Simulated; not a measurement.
# Rb+: energies up the ladder

The task, for Rb+: energies up the ladder. Charge +1.

Method: the levels named in each step.

### Step 1. Starting point

As a file:

```xyz
1

Rb    0.0000    0.0000    0.0000
```

### Step 2. Single point, PBE0/def2-TZVPP

Contents of input.yaml:

```yaml
crystal:
  periodic: [false, false, false]
  atoms:
    - { symbol: Rb, position_ang: [0.0, 0.0, 0.0] }
total_charge: 1
basis:
  gaussian: { orbitals: def2-TZVPP }
hamiltonian:
  xc: pbe0
```

Command:

```console
dft run input.yaml --threads 1 --pin off --max-ram 2560MiB --backend cpu --events-out ev --progress --plain --runs-dir out
```

What it wrote:

```text
Warning: RAYON_NUM_THREADS=1 ignored (pool sized by the plan → 1); use --threads N
Engine: dft, x86_64-unknown-linux-gnu
Functional definition: PBE0
  parameter a = 0.25
  parameter kappa = 0.804
  parameter beta = 0.06672455060314922
  exchange = (1 - a)*pbe_x(kappa = kappa, mu = beta*pi^2/3) + a*exact_x
  correlation = pbe_c(beta = beta)
243 factors; their error is unknown
mean field evaluation 1: about -651.0498 eV, gradient 7.8e-1 eV
mean field evaluation 2: about -651.0513 eV, gradient 2.6e-1 eV
mean field evaluation 4: about -651.0947 eV, gradient 1.9e-1 eV
mean field evaluation 8: about -651.0948 eV, gradient 2.2e-5 eV
mean field -651.09476623 eV, -23.9272913312 hartree, gradient 2.2e-5 eV, S^2 0.000000; 0 other end points of the search recorded, 0 dependent functions left out
reference -651.09478354 eV, -23.9272919673 hartree; 4, 4 occupied and 36, 36 virtual orbitals, 243 factors
Total energy: -651.09478354 eV, -23.9272919673 hartree
```

Wall time 0.27 s (1 thread of Intel Xeon 6975P-C (Granite Rapids), shared host); peak memory 0.098 GiB.

### Step 3. Single point, PBE/def2-TZVPP

Changes to input.yaml since step 2:

```diff
@@ -8,2 +8,2 @@
 hamiltonian:
-  xc: pbe0
+  xc: pbe
```

Command:

```console
dft run input.yaml --threads 1 --pin off --max-ram 2560MiB --backend cpu --events-out ev --progress --plain --runs-dir out
```

What it wrote:

```text
Warning: RAYON_NUM_THREADS=1 ignored (pool sized by the plan → 1); use --threads N
Engine: dft, x86_64-unknown-linux-gnu
Functional definition: PBE
  parameter kappa = 0.804
  parameter beta = 0.06672455060314922
  exchange = pbe_x(kappa = kappa, mu = beta*pi^2/3)
  correlation = pbe_c(beta = beta)
243 factors; their error is unknown
mean field evaluation 1: about -651.0249 eV, gradient 1.2e0 eV
mean field evaluation 2: about -651.0279 eV, gradient 5.8e-1 eV
mean field evaluation 4: about -651.0285 eV, gradient 5.0e-3 eV
mean field evaluation 8: about -651.0285 eV, gradient 1.4e-5 eV
mean field -651.02848417 eV, -23.9248555104 hartree, gradient 1.4e-5 eV, S^2 0.000000; 0 other end points of the search recorded, 0 dependent functions left out
reference -651.02851177 eV, -23.9248565245 hartree; 4, 4 occupied and 36, 36 virtual orbitals, 243 factors
Total energy: -651.02851177 eV, -23.9248565245 hartree
```

It took 0.28 s on 1 thread of Intel Xeon 6975P-C (Granite Rapids), shared host; peak memory 0.095 GiB.

### Step 4. Single point, r2SCAN/def2-TZVPP

Changes to input.yaml since step 3:

```diff
@@ -8,2 +8,2 @@
 hamiltonian:
-  xc: pbe
+  xc: r2scan
```

Command:

```console
dft run input.yaml --threads 1 --pin off --max-ram 2560MiB --backend cpu --events-out ev --progress --plain --runs-dir out
```

What it wrote:

```text
Warning: RAYON_NUM_THREADS=1 ignored (pool sized by the plan → 1); use --threads N
Engine: dft, x86_64-unknown-linux-gnu
Functional definition: r2SCAN
  parameter k0 = 0.174
  parameter k1 = 0.065
  parameter a1 = 4.9479
  exchange = r2scan_x(k0 = k0, k1 = k1, a1 = a1)
  correlation = r2scan_c
243 factors; their error is unknown
mean field evaluation 1: about -651.5922 eV, gradient 1.1e0 eV
mean field evaluation 2: about -651.5952 eV, gradient 4.0e-1 eV
mean field evaluation 4: about -651.5953 eV, gradient 9.2e-3 eV
mean field evaluation 8: about -651.5953 eV, gradient 1.3e-6 eV
mean field -651.59527481 eV, -23.9456846821 hartree, gradient 1.3e-6 eV, S^2 0.000000; 0 other end points of the search recorded, 0 dependent functions left out
reference -651.59528060 eV, -23.9456848951 hartree; 4, 4 occupied and 36, 36 virtual orbitals, 243 factors
Total energy: -651.59528060 eV, -23.9456848951 hartree
```

Run time: 0.7 s. Hardware: 1 thread of Intel Xeon 6975P-C (Granite Rapids), shared host; peak memory 0.12 GiB.

### Step 5. Single point, B3LYP/def2-TZVPP

Changes to input.yaml since step 4:

```diff
@@ -8,2 +8,2 @@
 hamiltonian:
-  xc: r2scan
+  xc: { name: B3LYP }
```

Command:

```console
dft run input.yaml --threads 1 --pin off --max-ram 2560MiB --backend cpu --events-out ev --progress --plain --runs-dir out
```

What it wrote:

```text
Warning: RAYON_NUM_THREADS=1 ignored (pool sized by the plan → 1); use --threads N
Engine: dft, x86_64-unknown-linux-gnu
Functional definition: B3LYP
  parameter a0 = 0.2
  parameter ax = 0.72
  parameter ac = 0.81
  exchange = (1 - a0 - ax)*slater_x + ax*b88_x + a0*exact_x
  correlation = (1 - ac)*vwn_rpa_c + ac*lyp_c
243 factors; their error is unknown
mean field evaluation 1: about -651.3934 eV, gradient 8.4e-1 eV
mean field evaluation 2: about -651.3951 eV, gradient 3.3e-1 eV
mean field evaluation 4: about -651.4301 eV, gradient 1.5e-1 eV
mean field evaluation 8: about -651.4301 eV, gradient 1.4e-5 eV
mean field -651.43011913 eV, -23.9396153229 hartree, gradient 1.5e-5 eV, S^2 0.000000; 0 other end points of the search recorded, 0 dependent functions left out
reference -651.43027005 eV, -23.9396208689 hartree; 4, 4 occupied and 36, 36 virtual orbitals, 243 factors
Total energy: -651.43027005 eV, -23.9396208689 hartree
```

Run time: 0.36 s. Hardware: 1 thread of Intel Xeon 6975P-C (Granite Rapids), shared host; peak memory 0.098 GiB.

### Step 6. Single point, wB97M-V/def2-TZVPP

Changes to input.yaml since step 5:

```diff
@@ -8,2 +8,2 @@
 hamiltonian:
-  xc: { name: B3LYP }
+  xc: { name: wB97M-V }
```

Command:

```console
dft run input.yaml --threads 1 --pin off --max-ram 2560MiB --backend cpu --events-out ev --progress --plain --runs-dir out
```

What it wrote, cut to the lines that bear on the results:

```text
Warning: RAYON_NUM_THREADS=1 ignored (pool sized by the plan → 1); use --threads N
[...]
Functional definition: wB97M-V
[...]
  gx(w, u) = 1 - cx + cx01*u + cx10*w
  gss(w, u) = css00 + css04*u^4 + css10*w + css20*w^2 + css43*w^4*u^3
  gos(w, u) = cos00 + cos10*w + (cos20 + cos21*u)*w^2 + (cos60 + cos61*u)*w^6
[...]
      + integral(e_c_pw_mod_opposite_spin*gos(b97_w_opposite, b97_u_opposite)) + vv10(b, c)
243 factors; their error is unknown
110 factors; integrals over basis functions are off by at most 1.7e-5 eV
[...]
mean field -649.60896083 eV, -23.8726889899 hartree, gradient 1.3e-5 eV, S^2 0.000000; 0 other end points of the search recorded, 0 dependent functions left out
reference -649.60899670 eV, -23.8726903079 hartree; 4, 4 occupied and 36, 36 virtual orbitals, 243 factors
Total energy: -649.60899670 eV, -23.8726903079 hartree
```

Wall time 1.3 s (1 thread of Intel Xeon 6975P-C (Granite Rapids), shared host); peak memory 0.18 GiB.

### Step 7. Single point, B2PLYP/def2-TZVPP

Changes to input.yaml since step 6:

```diff
@@ -8,2 +8,2 @@
 hamiltonian:
-  xc: { name: wB97M-V }
+  xc: { name: B2PLYP }
```

Command:

```console
dft run input.yaml --threads 1 --pin off --max-ram 2560MiB --backend cpu --events-out ev --progress --plain --runs-dir out
```

What it wrote:

```text
Warning: RAYON_NUM_THREADS=1 ignored (pool sized by the plan → 1); use --threads N
Engine: dft, x86_64-unknown-linux-gnu
Functional definition: B2PLYP
  parameter a = 0.53
  parameter c = 0.27
  exchange = (1 - a)*b88_x + a*exact_x
  correlation = (1 - c)*lyp_c + c*(mp2_os + mp2_ss)
250 factors; integrals over basis functions are off by at most 1.6e-4 eV
mean field evaluation 1: about -648.4022 eV, gradient 4.2e-1 eV
mean field evaluation 2: about -648.4022 eV, gradient 4.2e-1 eV
mean field evaluation 4: about -648.4027 eV, gradient 2.6e-3 eV
mean field evaluation 8: about -648.4027 eV, gradient 3.0e-6 eV
mean field -648.40267125 eV, -23.8283586655 hartree, gradient 3.0e-6 eV, S^2 0.000000; 0 other end points of the search recorded, 0 dependent functions left out
reference -648.40276034 eV, -23.8283619394 hartree; 4, 4 occupied and 36, 36 virtual orbitals, 250 factors
second order -2.69547076 eV of doubles, -0.00000000 eV of singles
Total energy: -649.13053745 eV, -23.8551072547 hartree
```

Run time: 0.44 s. Hardware: 1 thread of Intel Xeon 6975P-C (Granite Rapids), shared host; peak memory 0.098 GiB.

### Step 8. Single point, LDA/def2-TZVPP

Changes to input.yaml since step 7:

```diff
@@ -8,2 +8,2 @@
 hamiltonian:
-  xc: { name: B2PLYP }
+  xc: lda
```

Command:

```console
dft run input.yaml --threads 1 --pin off --max-ram 2560MiB --backend cpu --events-out ev --progress --plain --runs-dir out
```

What it wrote:

```text
Warning: RAYON_NUM_THREADS=1 ignored (pool sized by the plan → 1); use --threads N
Engine: dft, x86_64-unknown-linux-gnu
Functional definition: SPW92
  exchange = slater_x
  correlation = pw_c
243 factors; their error is unknown
mean field evaluation 1: about -648.3709 eV, gradient 1.1e-1 eV
mean field evaluation 2: about -648.3709 eV, gradient 5.3e-2 eV
mean field evaluation 4: about -648.3706 eV, gradient 1.2e-3 eV
mean field -648.37057091 eV, -23.8271789995 hartree, gradient 5.7e-5 eV, S^2 0.000000; 0 other end points of the search recorded, 0 dependent functions left out
reference -648.37059290 eV, -23.8271798076 hartree; 4, 4 occupied and 36, 36 virtual orbitals, 243 factors
Total energy: -648.37059290 eV, -23.8271798076 hartree
```

Run time: 0.17 s. Hardware: 1 thread of Intel Xeon 6975P-C (Granite Rapids), shared host; peak memory 0.097 GiB.

### Step 9. Single point, PBE0/def2-SVP

Changes to input.yaml since step 8:

```diff
@@ -6,4 +6,4 @@
 basis:
-  gaussian: { orbitals: def2-TZVPP }
+  gaussian: { orbitals: def2-SVP }
 hamiltonian:
-  xc: lda
+  xc: pbe0
```

Command:

```console
dft run input.yaml --threads 1 --pin off --max-ram 2560MiB --backend cpu --events-out ev --progress --plain --runs-dir out
```

What it wrote:

```text
Warning: RAYON_NUM_THREADS=1 ignored (pool sized by the plan → 1); use --threads N
Engine: dft, x86_64-unknown-linux-gnu
Functional definition: PBE0
  parameter a = 0.25
  parameter kappa = 0.804
  parameter beta = 0.06672455060314922
  exchange = (1 - a)*pbe_x(kappa = kappa, mu = beta*pi^2/3) + a*exact_x
  correlation = pbe_c(beta = beta)
204 factors; their error is unknown
mean field evaluation 1: about -651.0854 eV, gradient 7.1e-1 eV
mean field evaluation 2: about -651.0869 eV, gradient 2.3e-1 eV
mean field evaluation 4: about -651.0880 eV, gradient 1.1e-2 eV
mean field evaluation 8: about -651.0880 eV, gradient 5.9e-6 eV
mean field -651.08803185 eV, -23.9270438470 hartree, gradient 5.9e-6 eV, S^2 0.000000; 0 other end points of the search recorded, 0 dependent functions left out
reference -651.08804429 eV, -23.9270443044 hartree; 4, 4 occupied and 20, 20 virtual orbitals, 204 factors
Total energy: -651.08804429 eV, -23.9270443044 hartree
```

It took 0.21 s on 1 thread of Intel Xeon 6975P-C (Granite Rapids), shared host; peak memory 0.093 GiB.

### Step 10. Single point, PBE/def2-SVP

Changes to input.yaml since step 9:

```diff
@@ -8,2 +8,2 @@
 hamiltonian:
-  xc: pbe0
+  xc: pbe
```

Command:

```console
dft run input.yaml --threads 1 --pin off --max-ram 2560MiB --backend cpu --events-out ev --progress --plain --runs-dir out
```

What it wrote:

```text
Warning: RAYON_NUM_THREADS=1 ignored (pool sized by the plan → 1); use --threads N
Engine: dft, x86_64-unknown-linux-gnu
Functional definition: PBE
  parameter kappa = 0.804
  parameter beta = 0.06672455060314922
  exchange = pbe_x(kappa = kappa, mu = beta*pi^2/3)
  correlation = pbe_c(beta = beta)
204 factors; their error is unknown
mean field evaluation 1: about -651.0221 eV, gradient 1.1e0 eV
mean field evaluation 2: about -651.0248 eV, gradient 4.9e-1 eV
mean field evaluation 4: about -651.0200 eV, gradient 1.4e-2 eV
mean field evaluation 8: about -651.0200 eV, gradient 5.6e-6 eV
mean field -651.01997241 eV, -23.9245427089 hartree, gradient 5.6e-6 eV, S^2 0.000000; 0 other end points of the search recorded, 0 dependent functions left out
reference -651.01999128 eV, -23.9245434022 hartree; 4, 4 occupied and 20, 20 virtual orbitals, 204 factors
Total energy: -651.01999128 eV, -23.9245434022 hartree
```

It took 0.21 s on 1 thread of Intel Xeon 6975P-C (Granite Rapids), shared host; peak memory 0.095 GiB.

### Step 11. Total energies

```csv
level,energy (eV),CPU time
PBE0/def2-TZVPP,-651.0948,0.27 s
PBE/def2-TZVPP,-651.0285,0.27 s
r2SCAN/def2-TZVPP,-651.5953,0.7 s
B3LYP/def2-TZVPP,-651.4303,0.36 s
wB97M-V/def2-TZVPP,-649.6090,1.3 s
B2PLYP/def2-TZVPP,-649.1305,0.44 s
LDA/def2-TZVPP,-648.3706,0.17 s
PBE0/def2-SVP,-651.0880,0.2 s
PBE/def2-SVP,-651.0200,0.2 s
```

### Step 12. Results

```
              quantity        value
energy at PBE/def2-SVP  -651.020 eV
```

In words: These totals serve in differences with atoms or fragments at the same level; alone they don't rank the methods. Heavy atoms carry effective core potentials in def2 sets, and spin-orbit coupling is left out.
